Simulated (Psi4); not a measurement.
# SrF (SMILES [F][Sr]): UBHLYP/def2-TZVPP (core potential)

Aim: the vertical ionisation energy of SrF at UBHLYP/def2-TZVPP (core potential), from 2 runs. 

The calculation is run with Psi4 1.11.

3 further runs of the same task are left out: 2 that didn't finish, 1 set aside as unsound or not needed.

## 1. Starting point

SrF has 2 atoms, charge 0, and is taken as a doublet. As SMILES, `[F][Sr]`. The shape is that of a PBE0-D4/def2-TZVP optimisation.

Bond lengths: F1–Sr2 2.082 Å.

## 2. Energy and forces at UBHLYP/def2-TZVPP (core potential)

run.py reads:

```python
import psi4

psi4.set_memory('2200 MB')
psi4.set_num_threads(1)
psi4.set_output_file('output.dat', False)

mol = psi4.geometry("""
0 2
F
Sr 1 2.08168
symmetry c1
""")

psi4.set_options({
    'reference': 'uks',
    'puream': True,
    'e_convergence': 1e-09,
    'd_convergence': 1e-08,
    'scf_type': 'pk',
    'dft_radial_points': 99,
    'dft_spherical_points': 590,
    'maxiter': 100,
})

e, wfn = psi4.gradient("bhhlyp/def2-TZVPP", molecule=mol, return_wfn=True)
psi4.oeprop(wfn, "MULLIKEN_CHARGES", "WIBERG_LOWDIN_INDICES", "DIPOLE")
print('gradient / Eh bohr^-1')
print(e.np.round(6))
print(f'energy = {wfn.energy():.10f} Eh')
```

Launch:

```console
$ python run.py
```

output.dat:

```text
[...]
    !!!  WARNING: ECP capability is in beta. Please check occupations closely.  !!!
[...]
  Running in c1 symmetry.
[...]
  Nuclear repulsion =   22.878611967401334
[...]
  Multiplicity = 2
[...]
  Nalpha       = 10
  Nbeta        = 9
[...]
    Number of basis functions: 71
[...]
   @UKS iter   1:  -130.42489663826416   -2.59432e-01   8.47525e-03 DIIS/ADIIS
[...]
   @UKS iter  12:  -130.56231949893467   -9.94760e-13   2.11112e-09 DIIS
[...]
   @S^2 Observed:                7.501039568E-01
[...]
    Orbital Energies [Eh]
    ---------------------
    Alpha Occupied:
       1A    -25.171980     2A     -1.730621     3A     -1.204916
       4A     -0.967316     5A     -0.967316     6A     -0.946872
       7A     -0.406857     8A     -0.402372     9A     -0.402372
      10A     -0.160943
    Alpha Virtual:
      11A     -0.018726    12A     -0.018726    13A     -0.001949
      14A      0.019336    15A      0.019336    16A      0.058264
      17A      0.058264    18A      0.066266    19A      0.082605
      20A      0.122385    21A      0.122385    22A      0.125595
      23A      0.125595    24A      0.136901    25A      0.147024
[...]
  @UKS Final Energy:  -130.56231949893467
   => Energetics <=
    Nuclear Repulsion Energy =             22.8786119674013335
    One-Electron Energy =                -236.8157789233057144
    Two-Electron Energy =                  91.0909007412455622
    DFT Exchange-Correlation Energy =      -7.7160532842758416
    Empirical Dispersion Energy =           0.0000000000000000
    VV10 Nonlocal Energy =                  0.0000000000000000
    Total Energy =                       -130.5623194989346700
[...]
  -Total Gradient:
     Atom            X                  Y                   Z
    ------   -----------------  -----------------  -----------------
       1        0.000000000037    -0.000000000001    -0.000093250227
       2       -0.000000000037     0.000000000001     0.000102936058
[...]
 Multipole Moments:
 ------------------------------------------------------------------------------------
     Multipole            Electronic (a.u.)      Nuclear  (a.u.)        Total (a.u.)
 ------------------------------------------------------------------------------------
 L = 1.  Multiply by 2.5417464519 to convert [e a0] to [Debye]
 Dipole X            :         -0.0000000            0.0000000           -0.0000000
 Dipole Y            :          0.0000000            0.0000000            0.0000000
 Dipole Z            :         23.5931769          -22.1214492            1.4717276
 Magnitude           :                                                    1.4717276
[...]
  Mulliken Charges: (a.u.)
   Center  Symbol    Alpha    Beta     Spin     Total
       1     F     4.86241  4.86044  0.00197 -0.72285
       2    SR     5.13759  4.13956  0.99803  0.72285
   Total alpha = 10.00000, Total beta =  9.00000, Total charge = -0.00000
  Wiberg Bond Indices using Orthogonal Lowdin Orbitals:
  Total Bond Index:
  Irrep: 1 Size: 2 x 2
                 1                   2
[...]
```

The script printed:

```text
gradient / Eh bohr^-1
[[ 0.00e+00 -0.00e+00 -9.30e-05]
 [-0.00e+00  0.00e+00  1.03e-04]]
energy = -130.5623194989 Eh
```

It took 5.1 s on 1 thread of AMD EPYC 9R45 (Zen 5), shared host; peak memory 0.45 GiB.

## 3. The singlet cation: a single-point energy at BHLYP/def2-TZVPP (core potential)

input.inp reads:

```
memory 2200 MB

molecule {
  1 1
  F
  Sr 1 R2

  R2 = 2.08168
  symmetry c1
}

set basis def2-TZVPP
set puream true
set e_convergence 1e-09
set d_convergence 1e-08
set scf_type pk
set dft_radial_points 99
set dft_spherical_points 590

result, w = energy("bhhlyp", return_wfn=True)
oeprop(w, "MAYER_INDICES", "DIPOLE", "MULLIKEN_CHARGES")
```

Launch:

```console
$ psi4 -n 1 input.inp input.out
```

input.out:

```text
[...]
    !!!  WARNING: ECP capability is in beta. Please check occupations closely.  !!!
[...]
  Running in c1 symmetry.
[...]
  Nuclear repulsion =   22.878611967401334
[...]
  Multiplicity = 1
[...]
  Nalpha       = 9
  Nbeta        = 9
[...]
    Number of basis functions: 71
[...]
   @RKS iter   1:  -130.22647677590874   -6.10124e-02   8.41731e-03 ADIIS/DIIS
[...]
   @RKS iter  10:  -130.36021754515411   -4.03588e-12   3.56058e-09 DIIS
[...]
    Orbital Energies [Eh]
    ---------------------
    Doubly Occupied:
       1A    -25.354711     2A     -1.963792     3A     -1.387377
       4A     -1.201661     5A     -1.201661     6A     -1.173319
       7A     -0.585531     8A     -0.579327     9A     -0.579327
[...]
  @RKS Final Energy:  -130.36021754515411
   => Energetics <=
    Nuclear Repulsion Energy =             22.8786119674013335
    One-Electron Energy =                -232.9615781305429323
    Two-Electron Energy =                  87.3585930835985636
    DFT Exchange-Correlation Energy =      -7.6358444656110613
    Empirical Dispersion Energy =           0.0000000000000000
    VV10 Nonlocal Energy =                  0.0000000000000000
    Total Energy =                       -130.3602175451541143
[...]
 Multipole Moments:
 ------------------------------------------------------------------------------------
     Multipole            Electronic (a.u.)      Nuclear  (a.u.)        Total (a.u.)
 ------------------------------------------------------------------------------------
 L = 1.  Multiply by 2.5417464519 to convert [e a0] to [Debye]
 Dipole X            :          0.0000000            0.0000000            0.0000000
 Dipole Y            :         -0.0000000            0.0000000           -0.0000000
 Dipole Z            :         25.4172153          -22.1214492            3.2957661
 Magnitude           :                                                    3.2957661
[...]
  Mulliken Charges: (a.u.)
   Center  Symbol    Alpha    Beta     Spin     Total
       1     F     4.83406  4.83406  0.00000 -0.66811
       2    SR     4.16594  4.16594  0.00000  1.66811
   Total alpha =  9.00000, Total beta =  9.00000, Total charge =  1.00000
  Mayer Bond Indices:
[...]
```

Wall time 2.5 s (1 thread of AMD EPYC 9R45 (Zen 5), shared host); peak memory 0.45 GiB.

## 4. Results

Level: UBHLYP/def2-TZVPP (core potential).

| quantity | value |
| --- | --- |
| doublet SrF: total energy | -130.56232 Eh |
| doublet SrF: dipole moment | 3.74 D |
| doublet SrF: HOMO energy (highest over α and β) | -4.38 eV |
| doublet SrF: LUMO energy (lowest over α and β) | -1.66 eV |
| doublet SrF: ⟨S²⟩ | 0.750 |
| doublet SrF: largest force on an atom | 0.005 eV/Å |
| singlet cation: total energy | -130.36022 Eh |
| singlet cation: HOMO energy | -15.76 eV |
| singlet cation: LUMO energy | -6.62 eV |
| singlet cation: HOMO–LUMO gap | 9.14 eV |
| vertical ionisation energy (to the singlet cation) | 5.499 eV |

What this shows: The vertical ionisation energy comes to 5.50 eV (127 kcal/mol). 
